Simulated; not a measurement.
# HoNb3I: what a guessed cell relaxes into, part 3 of 3

The task: take a trial cell of HoNb3I to zero force and stress.

DFT PBE, scalar-relativistic, plane waves, PAW; 4f electrons in the core of a trivalent norm-conserving potential. The steps go on from the part before.

## 4. Spin check on a coarse mesh

input.yaml

```yaml
crystal:
  lattice:
    - [2.5805994479, -5.227246734, 0.0]
    - [2.5805994479, 5.227246734, 0.0]
    - [0.0, 0.0, 5.2647938953]
  atoms:
    - { symbol: Ho, position: [0.0, 0.0, 0.0] }
    - { symbol: Nb, position: [0.0, 0.0, 0.5], spin: 1.0 }
    - { symbol: Nb, position: [0.0, 0.5, 0.0], spin: 1.0 }
    - { symbol: Nb, position: [0.5, 0.0, 0.0], spin: 1.0 }
    - { symbol: I, position: [0.5, 0.5, 0.5] }
basis:
  ecutwfc: 690
kpoints:
  mp_grid: { grid: [4, 4, 4] }
hamiltonian:
  xc: pbe
  pseudopotentials:
    kind: paw
    paw: { Ho: "pseudopotentials/pbe/nc/lanthanide_3plus/Ho.nc.paw" }
scf:
  occupations: { method: gaussian, width: 0.1 }
  lower_state_search: "off"
output:
  forces: true
  stress: true
  eigenvalues: true
  populations: true
magnetization:
  spin_polarized: true
```

Started as:

```sh
dft run input.yaml --threads 1 --pin off --max-ram 2560MiB --backend cpu --events-out ev --progress --plain --runs-dir out
```

Standard output (excerpt; [...] marks lines left out):

```text
[...]
SCF converged after 23 iterations
Magnetization: -0.0004 μB (33.4998 up, 33.5002 down)
Absolute magnetization: 0.0004 μB (∫|ρ↑−ρ↓|, with the PAW one-centre terms)
Spin contamination: 0.0000 ħ² per cell (⟨S²⟩ above its minimum at these occupations)
[...]
        0.000000      -0.203021       0.000000
        0.000000       0.000000      -0.093242
  P = ⅓ Tr σ = -0.1855 GPa (-1.855 kbar)
--- Band table (eV; the first three rows and the last of 42) ---
[...]
--- Löwdin populations: 5 sites ---
  site symbol       q [e]    m [muB]
     0     Ho     11.1750    -0.0000
     1     Nb     13.1810     0.0000
     2     Nb     12.9547    -0.0002
     3     Nb     12.9547    -0.0002
     4      I     16.4702    -0.0000
  spilling = 0.003946 (of n_electrons = 67.000000)
```

Run time: 97 s. Hardware: 1 thread of Arm Neoverse V1, shared host; peak memory 0.75 GiB.

By site:

```csv
atom,Löwdin electrons
Ho1,11.17
Nb2,13.18
Nb3,12.95
Nb4,12.95
I5,16.47
```

The Löwdin counts miss 0.26 of the 67 electrons, which the atomic orbitals do not span, so they are no charges.

The same cell is solved with trial moments on Nb. The largest site moment that stays is 0.00 μB and the cell's total 0.00 μB. The workflow keeps spin only above 0.25 μB on a site, so the next run goes without spin.

## 5. Final relaxation

The end of the coarse run is made exact in the group found at a tolerance of 0.06 Å and reduced to its primitive cell.

input.yaml

```yaml
crystal:
  lattice:
    - [2.5805994479, -5.227246734, 0.0]
    - [2.5805994479, 5.227246734, 0.0]
    - [0.0, 0.0, 5.2647938953]
  atoms:
    - { symbol: Ho, position: [0.0, 0.0, 0.0] }
    - { symbol: Nb, position: [0.0, 0.0, 0.5] }
    - { symbol: Nb, position: [0.0, 0.5, 0.0] }
    - { symbol: Nb, position: [0.5, 0.0, 0.0] }
    - { symbol: I, position: [0.5, 0.5, 0.5] }
basis:
  ecutwfc: 690
kpoints:
  mp_grid: { grid: [8, 8, 8] }
hamiltonian:
  xc: pbe
  pseudopotentials:
    kind: paw
    paw: { Ho: "pseudopotentials/pbe/nc/lanthanide_3plus/Ho.nc.paw" }
scf:
  occupations: { method: gaussian, width: 0.1 }
output:
  forces: true
  stress: true
  eigenvalues: true
relax:
  adjacent_minimum: "off"
  f_tol: 0.01
  max_steps: 80
  cell: { stress_tol: 0.05 }
```

Started as:

```sh
dft run input.yaml --threads 1 --pin off --max-ram 2560MiB --backend cpu --events-out ev --progress --plain --runs-dir out
```

Standard output:

```text
Warning: RAYON_NUM_THREADS=1 ignored (pool sized by the plan → 1); use --threads N
Ho: read from a norm-conserving record beside PAW files; such a site has no one-centre terms, and under a hybrid no exact exchange with its core (scaled_semilocal), whatever hamiltonian.pseudopotentials.frozen_core_exchange says
[... 10 set-up lines as earlier in the session ...]
Crystal: 5 atoms, lattice volume = 142.038 Å³
Basis set: ecut = 690 eV, 5823 PW (Γ), exchange–correlation on 100×100×96 points (8 copies of the dense FFT grid, shifted against one another)
Bands: 41, of which v1, the nominal top of the filled ones, is band 34 counted from 1 (33 counted from 0)
[... 1 set-up line as earlier in the session ...]
Space group: Cmmm (ITA 65), of the structure as read, at distance tolerance 5.2e-5 Å
k-points: 105 of 512
[... 9 set-up lines as earlier in the session ...]
SCF iter   1: F=—  HF=-22377.075634 eV  |F-HF|=—  |Δ(HF+E_count)|=         —  Δρ=1.08e-1  dr2=6.74e1  ethr=3.10e-3  ⟨swp⟩=6.2  Hψ=17135  notcnv=0
preconditioner: auto → Kerker (q_TF=auto, 2.407 Å⁻¹)  [metal: Δε(μ)=0.010 eV  Ē_g=3.948 eV  σ=0.100 eV  W_gap=0.06  n_scr=28 (ndim 8)  ℏωp=15.6 eV  f_vac=0.000  D(μ)=6.24/eV (n_scr^D=62)]
SCF iter   2: F=—  HF=-22367.399546 eV  |F-HF|=—  |Δ(HF+E_count)|=    9.68e0  Δρ=5.71e-2  dr2=2.09e1  ethr=3.10e-3  ⟨swp⟩=3.5  Hψ=9553  notcnv=0  defer=163
SCF iter   3: F=—  HF=-22363.402261 eV  |F-HF|=—  |Δ(HF+E_count)|=    4.00e0  Δρ=1.52e-2  dr2=1.36e0  ethr=3.10e-3  ⟨swp⟩=4.6  Hψ=10456  notcnv=0  defer=150
SCF iter   4: F=—  HF=-22363.098924 eV  |F-HF|=—  |Δ(HF+E_count)|=   3.03e-1  Δρ=5.66e-3  dr2=9.43e-2  ethr=2.03e-3  ⟨swp⟩=3.3  Hψ=7917  notcnv=0  defer=151
SCF iter   5: F=—  HF=-22363.083933 eV  |F-HF|=—  |Δ(HF+E_count)|=   1.50e-2  Δρ=1.80e-3  dr2=6.70e-3  ethr=1.41e-4  ⟨swp⟩=2.2  Hψ=6818  notcnv=0  defer=152
SCF iter   6: F=—  HF=-22363.084101 eV  |F-HF|=—  |Δ(HF+E_count)|=   1.68e-4  Δρ=5.35e-4  dr2=6.75e-4  ethr=1.00e-5  ⟨swp⟩=2.4  Hψ=7924  notcnv=0  defer=144
SCF iter   7: F=—  HF=-22363.084269 eV  |F-HF|=—  |Δ(HF+E_count)|=   1.69e-4  Δρ=1.85e-4  dr2=8.28e-5  ethr=1.01e-6  ⟨swp⟩=2.0  Hψ=7290  notcnv=0  defer=144
SCF iter   8: F=—  HF=-22363.084289 eV  |F-HF|=—  |Δ(HF+E_count)|=   1.92e-5  Δρ=5.68e-5  dr2=8.62e-6  ethr=1.24e-7  ⟨swp⟩=2.1  Hψ=7172  notcnv=0  defer=144
SCF iter   9: F=—  HF=-22363.084292 eV  |F-HF|=—  |Δ(HF+E_count)|=   3.04e-6  Δρ=1.76e-5  dr2=1.26e-6  ethr=1.29e-8  ⟨swp⟩=2.0  Hψ=5517  notcnv=0  defer=144
SCF iter  10: F=—  HF=-22363.084292 eV  |F-HF|=—  |Δ(HF+E_count)|=   1.14e-7  Δρ=6.94e-6  dr2=1.74e-7  ethr=1.89e-9  ⟨swp⟩=2.0  Hψ=6463  notcnv=0  defer=144
SCF iter  11: F=-22363.084292 eV  HF=-22363.084292 eV  |F-HF|=1.14e-9  |Δ(HF+E_count)|=   1.40e-8  Δρ=1.81e-6  dr2=9.32e-9  ethr=1.49e-10  ⟨swp⟩=16.2  Hψ=24815  notcnv=0
SCF 1 converged in 11 iterations: F = -22363.084292 eV  dr2 = 9.32e-9
relax step   1: F+E_penalty+E_count = -22363.08429184 eV  Δ(F+E_penalty+E_count) = +0.000e0 eV  max|allowed force component| = 6.997e-29 eV/Å  Δτ_max = 0.0000 Å  P = +0.061 GPa  Ω = 142.038 Å³  (11 SCF iters, dr2 threshold 1.00e-7 eV, accepted)
Crystal: 5 atoms, lattice volume = 141.654 Å³
Basis set: ecut = 690 eV, 5807 PW (Γ), exchange–correlation on 100×100×96 points (8 copies of the dense FFT grid, shifted against one another)
[... 2 set-up lines as earlier in the session ...]
iter 1 solved again at ethr=7.90e-5 eV; its pass at ethr=3.10e-3 eV (dr2=5.30e-2 eV) is discarded
SCF iter   1: F=—  HF=-22363.099083 eV  |F-HF|=—  |Δ(HF+E_count)|=         —  Δρ=3.15e-3  dr2=5.35e-2  ethr=7.90e-5  ⟨swp⟩=2.0  Hψ=22338  notcnv=0
preconditioner: auto → Kerker (q_TF=auto, 2.408 Å⁻¹)  [metal: Δε(μ)=0.006 eV  Ē_g=4.391 eV  σ=0.100 eV  W_gap=0.03  n_scr=26 (ndim 8)  ℏωp=15.6 eV  f_vac=0.000  D(μ)=6.60/eV (n_scr^D=62)]
SCF iter   2: F=—  HF=-22363.095111 eV  |F-HF|=—  |Δ(HF+E_count)|=   3.97e-3  Δρ=1.58e-3  dr2=1.36e-2  ethr=7.90e-5  ⟨swp⟩=1.5  Hψ=4571  notcnv=0
SCF iter   3: F=—  HF=-22363.093377 eV  |F-HF|=—  |Δ(HF+E_count)|=   1.73e-3  Δρ=2.61e-4  dr2=2.02e-4  ethr=2.02e-5  ⟨swp⟩=2.0  Hψ=5814  notcnv=0
SCF iter   4: F=—  HF=-22363.093349 eV  |F-HF|=—  |Δ(HF+E_count)|=   2.75e-5  Δρ=7.39e-5  dr2=2.06e-5  ethr=3.02e-7  ⟨swp⟩=2.2  Hψ=7200  notcnv=0
SCF iter   5: F=—  HF=-22363.093348 eV  |F-HF|=—  |Δ(HF+E_count)|=   8.42e-7  Δρ=2.40e-5  dr2=2.95e-6  ethr=3.08e-8  ⟨swp⟩=2.1  Hψ=6222  notcnv=0
SCF iter   6: F=-22363.093348 eV  HF=-22363.093348 eV  |F-HF|=3.35e-8  |Δ(HF+E_count)|=   5.60e-8  Δρ=9.02e-6  dr2=2.44e-7  ethr=7.46e-10  ⟨swp⟩=8.9  Hψ=21959  notcnv=0
SCF 2 converged in 6 iterations: F = -22363.093348 eV  dr2 = 2.44e-7
relax step   2: F+E_penalty+E_count = -22363.09334838 eV  Δ(F+E_penalty+E_count) = -9.057e-3 eV  max|allowed force component| = 1.404e-29 eV/Å  Δτ_max = 0.0000 Å  P = -0.318 GPa  Ω = 141.654 Å³  energy of the carried Pulay correction = +5.173e-6 eV  (6 SCF iters, dr2 threshold 5.00e-7 eV, accepted)
Crystal: 5 atoms, lattice volume = 140.231 Å³
Basis set: ecut = 690 eV, 5763 PW (Γ), exchange–correlation on 100×100×96 points (8 copies of the dense FFT grid, shifted against one another)
iter 1 solved again at ethr=1.13e-5 eV; its pass at ethr=3.10e-3 eV (dr2=7.59e-3 eV) is discarded
SCF iter   1: F=—  HF=-22363.095962 eV  |F-HF|=—  |Δ(HF+E_count)|=         —  Δρ=1.23e-3  dr2=8.22e-3  ethr=1.13e-5  ⟨swp⟩=2.4  Hψ=21140  notcnv=0
preconditioner: auto → Kerker (q_TF=auto, 2.412 Å⁻¹)  [metal: Δε(μ)=0.009 eV  Ē_g=4.409 eV  σ=0.100 eV  W_gap=0.05  n_scr=26 (ndim 8)  ℏωp=15.7 eV  f_vac=0.000  D(μ)=6.63/eV (n_scr^D=62)]
SCF iter   2: F=—  HF=-22363.094750 eV  |F-HF|=—  |Δ(HF+E_count)|=   1.21e-3  Δρ=7.36e-4  dr2=3.20e-3  ethr=1.13e-5  ⟨swp⟩=1.2  Hψ=4331  notcnv=0
SCF iter   3: F=—  HF=-22363.093934 eV  |F-HF|=—  |Δ(HF+E_count)|=   8.16e-4  Δρ=1.54e-4  dr2=8.36e-5  ethr=4.77e-6  ⟨swp⟩=2.0  Hψ=6629  notcnv=0
SCF iter   4: F=—  HF=-22363.093918 eV  |F-HF|=—  |Δ(HF+E_count)|=   1.64e-5  Δρ=4.77e-5  dr2=6.75e-6  ethr=1.25e-7  ⟨swp⟩=2.0  Hψ=6351  notcnv=0
iter 5 did not close the SCF: its close was put off for the readings that it lacked (scf_convergence_deferred on its scf_iter line)
SCF iter   5: F=-22363.093917 eV  HF=-22363.093917 eV  |F-HF|=4.64e-8  |Δ(HF+E_count)|=   4.22e-7  Δρ=1.40e-5  dr2=4.73e-7  ethr=1.01e-8  ⟨swp⟩=2.1  Hψ=7414  notcnv=0
SCF iter   6: F=-22363.093917 eV  HF=-22363.093917 eV  |F-HF|=4.73e-11  |Δ(HF+E_count)|=   1.45e-7  Δρ=4.32e-6  dr2=4.06e-8  ethr=7.06e-10  ⟨swp⟩=6.6  Hψ=21542  notcnv=0
SCF 3 converged in 6 iterations: F = -22363.093917 eV  dr2 = 4.06e-8
relax step   3: F+E_penalty+E_count = -22363.09391725 eV  Δ(F+E_penalty+E_count) = -5.689e-4 eV  max|allowed force component| = 8.204e-30 eV/Å  Δτ_max = 0.0000 Å  P = +0.163 GPa  Ω = 140.231 Å³  energy of the carried Pulay correction = +2.441e-5 eV  (6 SCF iters, dr2 threshold 5.00e-7 eV, accepted)
Crystal: 5 atoms, lattice volume = 140.764 Å³
Basis set: ecut = 690 eV, 5775 PW (Γ), exchange–correlation on 100×100×96 points (8 copies of the dense FFT grid, shifted against one another)
iter 1 solved again at ethr=1.89e-6 eV; its pass at ethr=3.10e-3 eV (dr2=1.27e-3 eV) is discarded
SCF iter   1: F=—  HF=-22363.094497 eV  |F-HF|=—  |Δ(HF+E_count)|=         —  Δρ=5.01e-4  dr2=1.37e-3  ethr=1.89e-6  ⟨swp⟩=2.8  Hψ=21072  notcnv=0
preconditioner: auto → Kerker (q_TF=auto, 2.411 Å⁻¹)  [metal: Δε(μ)=0.005 eV  Ē_g=4.413 eV  σ=0.100 eV  W_gap=0.03  n_scr=26 (ndim 8)  ℏωp=15.6 eV  f_vac=0.000  D(μ)=6.64/eV (n_scr^D=62)]
SCF iter   2: F=—  HF=-22363.094302 eV  |F-HF|=—  |Δ(HF+E_count)|=   1.95e-4  Δρ=2.94e-4  dr2=5.05e-4  ethr=1.89e-6  ⟨swp⟩=1.4  Hψ=4399  notcnv=0
SCF iter   3: F=—  HF=-22363.094177 eV  |F-HF|=—  |Δ(HF+E_count)|=   1.25e-4  Δρ=6.14e-5  dr2=1.42e-5  ethr=7.54e-7  ⟨swp⟩=2.0  Hψ=6630  notcnv=0
SCF iter   4: F=—  HF=-22363.094165 eV  |F-HF|=—  |Δ(HF+E_count)|=   1.26e-5  Δρ=1.94e-5  dr2=1.09e-6  ethr=2.13e-8  ⟨swp⟩=2.0  Hψ=6342  notcnv=0
iter 5 did not close the SCF: its close was put off for the readings that it lacked (scf_convergence_deferred on its scf_iter line)
SCF iter   5: F=-22363.094165 eV  HF=-22363.094165 eV  |F-HF|=5.38e-10  |Δ(HF+E_count)|=   8.25e-8  Δρ=5.92e-6  dr2=8.63e-8  ethr=1.63e-9  ⟨swp⟩=2.1  Hψ=7081  notcnv=0
SCF iter   6: F=-22363.094165 eV  HF=-22363.094165 eV  |F-HF|=5.35e-10  |Δ(HF+E_count)|=   2.19e-8  Δρ=1.64e-6  dr2=5.74e-9  ethr=1.29e-10  ⟨swp⟩=5.6  Hψ=20555  notcnv=0
SCF 4 converged in 6 iterations: F = -22363.094165 eV  dr2 = 5.74e-9
relax step   4: F+E_penalty+E_count = -22363.09416486 eV  Δ(F+E_penalty+E_count) = -2.476e-4 eV  max|allowed force component| = 1.136e-29 eV/Å  Δτ_max = 0.0000 Å  P = -0.002 GPa  Ω = 140.764 Å³  energy of the carried Pulay correction = +1.715e-5 eV  (6 SCF iters, dr2 threshold 9.64e-8 eV, accepted)
Basis set: ecut = 690 eV, 5775 PW (Γ), exchange–correlation on 108×108×90 points (8 copies of the dense FFT grid, shifted against one another)
Initial wavefunctions: pseudopotential atomic-orbital guess (no wavefunctions were taken with the density)
iter 1 solved again at ethr=2.86e-7 eV; its pass at ethr=3.10e-3 eV (dr2=1.91e-4 eV) is discarded
SCF iter   1: F=—  HF=-22363.094247 eV  |F-HF|=—  |Δ(HF+E_count)|=         —  Δρ=2.35e-5  dr2=1.84e-8  ethr=2.86e-7  ⟨swp⟩=4.0  Hψ=32735  notcnv=0
eigensolver tolerance schedule: the retry pair's looser diagonalisation over-reported the residual by 10406.90 of it (diagonalisation noise at 23.29 of the residual, at the tolerance the schedule requests for it); recorded, not acted on — ethr = c·dr2/N_el stays at c = 1.0e-1
preconditioner: auto → Kerker (q_TF=auto, 2.411 Å⁻¹)  [metal: Δε(μ)=0.003 eV  Ē_g=4.410 eV  σ=0.100 eV  W_gap=0.01  n_scr=26 (ndim 8)  ℏωp=15.6 eV  f_vac=0.000  D(μ)=6.64/eV (n_scr^D=62)]
SCF iter   2: F=—  HF=-22363.094151 eV  |F-HF|=—  |Δ(HF+E_count)|=   9.58e-5  Δρ=1.19e-5  dr2=5.78e-9  ethr=2.74e-11  ⟨swp⟩=3.8  Hψ=12031  notcnv=0
SCF iter   3: F=—  HF=-22363.094154 eV  |F-HF|=—  |Δ(HF+E_count)|=   2.82e-6  Δρ=9.32e-7  dr2=8.93e-10  ethr=8.63e-12  ⟨swp⟩=2.0  Hψ=5933  notcnv=0
SCF iter   4: F=—  HF=-22363.094154 eV  |F-HF|=—  |Δ(HF+E_count)|=   7.89e-9  Δρ=4.66e-7  dr2=2.57e-10  ethr=1.33e-12  ⟨swp⟩=2.0  Hψ=5988  notcnv=0
iter 5 did not close the SCF: its close was put off for the readings that it lacked (scf_convergence_deferred on its scf_iter line)
SCF iter   5: F=-22363.094154 eV  HF=-22363.094154 eV  |F-HF|=2.18e-11  |Δ(HF+E_count)|=   2.30e-9  Δρ=9.98e-8  dr2=1.59e-11  ethr=1.00e-12  ⟨swp⟩=2.0  Hψ=5531  notcnv=0
SCF iter   6: F=-22363.094154 eV  HF=-22363.094154 eV  |F-HF|=7.28e-12  |Δ(HF+E_count)|=  2.91e-11  Δρ=4.01e-8  dr2=2.72e-12  ethr=1.00e-12  ⟨swp⟩=5.8  Hψ=18201  notcnv=0
SCF 5 converged in 6 iterations: F = -22363.094154 eV  dr2 = 2.72e-12
relax step   5: F+E_penalty+E_count = -22363.09415412 eV  Δ(F+E_penalty+E_count) = +1.075e-5 eV  max|allowed force component| = 1.026e-29 eV/Å  Δτ_max = 0.0000 Å  P = -0.002 GPa  Ω = 140.764 Å³  stress off target by 6.86e-3 GPa  SCF on the basis re-selected at this cell (its energy is not comparable with the rows above)  (6 SCF iters)
basis re-selected at this cell: Δ(F+E_penalty+E_count) = +1.075e-5 eV, ΔP = -0.000 GPa vs the last step (what re-selecting the basis moved, of the pressure what is left beyond the Pulay correction that the steps carried, after the strain that the cell walked since its last selection, with what the two solves' SCF thresholds leave and, on support functions, any second-order correction that the steps lacked; it is no measure of the basis error at this ecutwfc). The dense FFT grid was sized anew with the basis: this SCF ran on 54×54×45 points, the steps before it on 50×50×48, so part of this shift can come from that change (see relax.cell in the input reference). This SCF's stress stands 6.86e-3 GPa from its target on what of the cell is left free (relax.cell.stress_tol is 5.00e-2 GPa) and its largest allowed force component is 1.03e-29 eV/Å (relax.f_tol is 1.00e-2 eV/Å): within both
SCF converged after 6 iterations
Free energy (F): -22363.094154 eV
Harris-Foulkes:  -22363.094154 eV  (|F-HF|=7.28e-12)
Internal energy: -22363.060953 eV  (E = F + TS)
E sigma→0 (E₀):  -22363.077553 eV
Entropy (-TS):   -0.033201 eV (-6.640 meV/atom)
Fermi energy:    10.937714 eV
--- Per-component energies (eV) ---
  E_band       = -940.747573
  E_kinetic    = 1671.457995
  E_local      = -5836.872759  (includes V_loc(G=0)·N_el)
  E_nonlocal   = 292.502513
  E_hartree    = 2319.401038
  E_xc         = -951.810012
  E_vxc        = -965.696617  (∫ρ·V_xc dr)
  E_paw        = -14038.436067  (= ΣΔE_a)
  E_vpaw       = -740.940725  (= ΣTr[D̂ρ^β])
  E_aug_tail   = -0.000014  (compensation charges beyond the density's cutoff)
  E_ewald      = -5819.303646
  E_smearing   = -0.033201  (= −TS)
  E_closure    = -0.000000  (closes the sum)
  Σ components = -22363.094154   (vs F -22363.094154, Δ=0.00e0)
--- Forces (eV/Å), atoms counted from 1 ---
  atom   1  Ho     0.00000000    -0.00000000     0.00000000
  atom   2  Nb     0.00000000     0.00000000     0.00000000
  atom   3  Nb     0.00000000     0.00000000     0.00000000
  atom   4  Nb     0.00000000     0.00000000     0.00000000
  atom   5  I      0.00000000     0.00000000     0.00000000
  max |Σ_I F_I| component: 1.18e-29 eV/Å
--- Stress (GPa, compression-positive) ---
       -0.002980      -0.000000       0.000000
       -0.000000       0.002958      -0.000000
        0.000000      -0.000000      -0.006861
  P = ⅓ Tr σ = -0.0023 GPa (-0.023 kbar)
--- Band table (eV; the first three rows and the last of 105) ---
  k-point 0: bands = ["-44.0782", "-43.8853", "-43.7869", "-37.1697", "-36.0639", "-36.0511", "-36.0503", "-36.0308", "-36.0218", "-20.9204", "-20.2803", "-20.2708", "-20.2011", "-20.1869", "-20.0195", "-19.9479", "-19.9222", "-18.9369", "-12.1845", "-12.0419", "-12.0303", "-3.7868", "6.6107", "6.7480", "6.8468", "6.9001", "8.2022", "8.4155", "8.5045", "8.7007", "9.3323", "9.4546", "9.4911", "9.5534", "10.9328", "12.3073", "12.3610", "12.5827", "13.1585", "13.7508", "13.7838"]
  k-point 1: bands = ["-44.0781", "-43.8849", "-43.7869", "-37.1716", "-36.0639", "-36.0511", "-36.0503", "-36.0308", "-36.0218", "-20.9203", "-20.2762", "-20.2704", "-20.2005", "-20.1665", "-20.0196", "-19.9483", "-19.9224", "-18.9369", "-12.1862", "-12.0895", "-12.0435", "-3.7794", "6.3480", "6.5752", "6.8080", "7.1443", "8.2821", "8.5300", "8.6868", "8.8592", "9.4865", "9.5164", "9.6338", "9.6614", "10.9027", "12.1933", "12.2733", "12.5357", "13.1015", "13.3899", "14.0105"]
  k-point 2: bands = ["-44.0781", "-43.8837", "-43.7869", "-37.1763", "-36.0639", "-36.0511", "-36.0503", "-36.0308", "-36.0218", "-20.9201", "-20.2709", "-20.2694", "-20.1991", "-20.1118", "-20.0198", "-19.9493", "-19.9228", "-18.9369", "-12.2320", "-12.1903", "-12.0475", "-3.7615", "5.8891", "6.5015", "6.7258", "7.3214", "8.4622", "8.5688", "9.2082", "9.2772", "9.6928", "9.8343", "9.8790", "10.3130", "10.7973", "11.8365", "12.0644", "12.3712", "12.8664", "12.9741", "14.3625"]
  k-point 104: bands = ["-44.0776", "-43.8821", "-43.7869", "-37.1853", "-36.0639", "-36.0511", "-36.0503", "-36.0308", "-36.0218", "-20.9105", "-20.2696", "-20.2687", "-20.1677", "-20.0263", "-20.0193", "-19.9486", "-19.9162", "-18.9365", "-12.4364", "-12.2277", "-12.1716", "-3.7317", "5.9279", "6.4346", "6.4435", "7.9642", "8.8551", "9.1714", "9.5558", "9.8227", "10.0786", "10.2833", "11.1423", "11.7463", "11.8150", "12.1344", "12.1692", "12.1827", "12.6536", "12.7432", "13.1709"]
--- Relaxed structure (4 steps of the walk, 4 accepted, 1 SCFs on fresh bases) ---
  F+E_penalty+E_count = -22363.09415412 eV   max|allowed force component| = 1.026e-29 eV/Å   (the final SCF, on the basis selected at the relaxed cell)
  cell:  # Å, volume = 140.7643 Å³
    - [2.5939987830372084, -5.235191489171907, -2.0556083709360037e-33]
    - [2.5939987830372084, 5.235191489171907, -1.0878426817732084e-33]
    - [-3.2065460461028376e-33, 4.873585609843801e-34, 5.182748793641762]
  atoms:
    - { symbol: Ho, position: [-3.959827800659304e-34, -3.272337197381383e-35, 0.0] }
    - { symbol: Nb, position: [-2.1150529798947137e-34, 7.979305461688528e-35, 0.49999999999999994] }
    - { symbol: Nb, position: [2.7755575615628914e-17, 0.5, 0.0] }
    - { symbol: Nb, position: [0.5, 2.7755575615628914e-17, 0.0] }
    - { symbol: I, position: [0.5, 0.5, 0.49999999999999994] }
```

It took 7.2 min on 1 thread of Arm Neoverse V1, shared host; peak memory 1.1 GiB.

Step by step:

| step | E - E(step 1) (eV/cell) | largest force component (eV/Å) | pressure (GPa) | volume (Å³) |
| --- | --- | --- | --- | --- |
| 1 | 0.0000 | 0.0000 | 0.06 | 142.04 |
| 2 | -0.0091 | 0.0000 | -0.32 | 141.65 |
| 3 | -0.0096 | 0.0000 | 0.16 | 140.23 |
| 4 | -0.0099 | 0.0000 | 0.00 | 140.76 |
| 5 | -0.0099 | 0.0000 | 0.00 | 140.76 |

Step 1 is the start. Step 5 repeats the geometry before it on a plane-wave basis chosen anew for that cell, so its energy need not be comparable with the rows above.

Lengths and angles in the start's conventional setting:

|  | before | after | change |
| --- | --- | --- | --- |
| a (Å) | 5.161 | 5.188 | +0.5 % |
| b (Å) | 10.454 | 10.470 | +0.2 % |
| c (Å) | 5.265 | 5.183 | -1.6 % |
| volume (Å³/atom) | 28.41 | 28.15 | -0.9 % |
| shortest distance (Å) | 2.581 | 2.591 | +0.4 % |
| space group (0.01 Å) | Cmmm | Cmmm | same |

The run keeps the 8 symmetry operations of the start, so it could not have lowered the symmetry.

## 6. Outcome

This closing draws on all 3 parts. Changes of volume or cell count from the first structure of part 1.

```
                              quantity                                                                       value
symmetry at the end (tolerance 0.05 Å)                                                   space group Cmmm (No. 65)
                     conventional cell  a = 5.188 Å, b = 10.470 Å, c = 5.183 Å, α = 90.00°, β = 90.00°, γ = 90.00°
                                volume                                                               28.15 Å³/atom
              energy over the elements                                                               +1.61 eV/atom
                       gap on the mesh                                                                none (metal)
```

What this shows: The space group Cmmm (No. 65) is kept, and the volume per atom grows by 46.4 % from the first guess. The formation energy is positive, so the separate elements lie lower. No finished test with a distortion of lower symmetry is shown, so the end may be a saddle point. The runs treat Ho, I without spin-orbit coupling. A spin-polarised run here lost its starting moments, which speaks against magnetism, though one start doesn't rule it out. The lanthanide's 4f electrons sit in the core of its potential, so it is trivalent by construction and shows no f bands or moments. Other magnetic orders were not searched.

